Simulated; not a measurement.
# NiWO4: the cost of one run

Method: DFT PBE+U (U_eff = 6.2 eV on Ni 3d), scalar-relativistic, plane waves, PAW.

## (1) The structure to begin with

The structure is monoclinic, space group P2/c (No. 13). The conventional cell has a = 4.681 Å, b = 5.764 Å, c = 4.968 Å, α = 90.00°, β = 90.05°, γ = 90.00°. Ni (site symmetry 2) is surrounded by 6 O at 2.08 to 2.14 Å. W (site symmetry 2) has 6 O at 1.81 to 2.14 Å as nearest neighbours. Around O (site symmetry 1) lie 2 W at 1.92 to 2.14 Å and 1 Ni at 2.09 Å. Around O (site symmetry 1) lie 1 W at 1.81 Å and 2 Ni at 2.08 to 2.14 Å.

Structure file:

```cif
data_structure
_symmetry_space_group_name_H-M 'P2/c'
_symmetry_Int_Tables_number 13
_cell_length_a 4.6810
_cell_length_b 5.7636
_cell_length_c 4.9684
_cell_angle_alpha 90.000
_cell_angle_beta 90.052
_cell_angle_gamma 90.000
_cell_volume 134.04
loop_
_atom_site_label
_atom_site_type_symbol
_atom_site_symmetry_multiplicity
_atom_site_Wyckoff_symbol
_atom_site_fract_x
_atom_site_fract_y
_atom_site_fract_z
_atom_site_occupancy
Ni1 Ni 2 f 0.50000 0.66007 0.25000 1
W1 W 2 e 0.00000 0.17847 0.25000 1
O1 O 4 g 0.21668 0.10768 0.93336 1
O2 O 4 g 0.25631 0.37459 0.40091 1
```

An earlier run at PBE+U (U_eff = 6.2 eV on Ni 3d) left this cell at 11.170 Å³/atom and 0.04 GPa (4×4×4 mesh).

## (2) Coarse mesh, to find the state of the open shells

input.yaml

```yaml
crystal:
  lattice:
    - [0.0035434571, 0.0, -4.9683769086]
    - [0.0, -5.7636283932, 0.0]
    - [-9.3619488973, 0.0, 0.0018889599]
  atoms:
    - { symbol: Ni, position: [-0.25, -0.6600688176, -0.25], spin: 2.0 }
    - { symbol: Ni, position: [-0.75, -0.3399311824, -0.25], spin: 2.0 }
    - { symbol: W, position: [-0.25, -0.1784664129, 0.0] }
    - { symbol: W, position: [-0.75, -0.8215335871, 0.0] }
    - { symbol: O, position: [-0.9333555169, -0.1076780417, -0.1083394417] }
    - { symbol: O, position: [-0.5666444831, -0.1076780417, -0.3916605583] }
    - { symbol: O, position: [-0.0666444831, -0.8923219583, -0.3916605583] }
    - { symbol: O, position: [-0.4333555169, -0.8923219583, -0.1083394417] }
    - { symbol: O, position: [-0.4009097552, -0.3745921691, -0.128153762] }
    - { symbol: O, position: [-0.0990902448, -0.3745921691, -0.371846238] }
    - { symbol: O, position: [-0.5990902448, -0.6254078309, -0.371846238] }
    - { symbol: O, position: [-0.9009097552, -0.6254078309, -0.128153762] }
    - { symbol: Ni, position: [-0.25, -0.6600688176, 0.25], spin: -2.0 }
    - { symbol: Ni, position: [-0.75, -0.3399311824, 0.25], spin: -2.0 }
    - { symbol: W, position: [-0.25, -0.1784664129, 0.5] }
    - { symbol: W, position: [-0.75, -0.8215335871, 0.5] }
    - { symbol: O, position: [-0.9333555169, -0.1076780417, 0.3916605583] }
    - { symbol: O, position: [-0.5666444831, -0.1076780417, 0.1083394417] }
    - { symbol: O, position: [-0.0666444831, -0.8923219583, 0.1083394417] }
    - { symbol: O, position: [-0.4333555169, -0.8923219583, 0.3916605583] }
    - { symbol: O, position: [-0.4009097552, -0.3745921691, 0.371846238] }
    - { symbol: O, position: [-0.0990902448, -0.3745921691, 0.128153762] }
    - { symbol: O, position: [-0.5990902448, -0.6254078309, 0.128153762] }
    - { symbol: O, position: [-0.9009097552, -0.6254078309, 0.371846238] }
basis:
  ecutwfc: 420
  ecutrho_ratio: 4
kpoints:
  mp_grid: { grid: [3, 3, 2] }
hamiltonian:
  xc: pbe
  hubbard: { sites: [{ species: Ni, l: d, u_eff: 6.2 }] }
scf:
  occupations: { method: gaussian, width: 0.05 }
output:
  forces: true
  stress: true
  eigenvalues: true
  populations: true
  hubbard: { sites: [{ species: Ni, l: d }] }
magnetization:
  spin_polarized: true
```

Started as:

```console
$ dft run input.yaml --threads 8 --pin off --max-ram 22528MiB --backend cpu --events-out ev --progress --plain --runs-dir out
```

**Question.** How long does this run take on 8 threads of Intel Xeon 6975P-C (Granite Rapids), shared host, and how much memory does it need?

About 7.2 s, with a peak of 2.3 GiB.
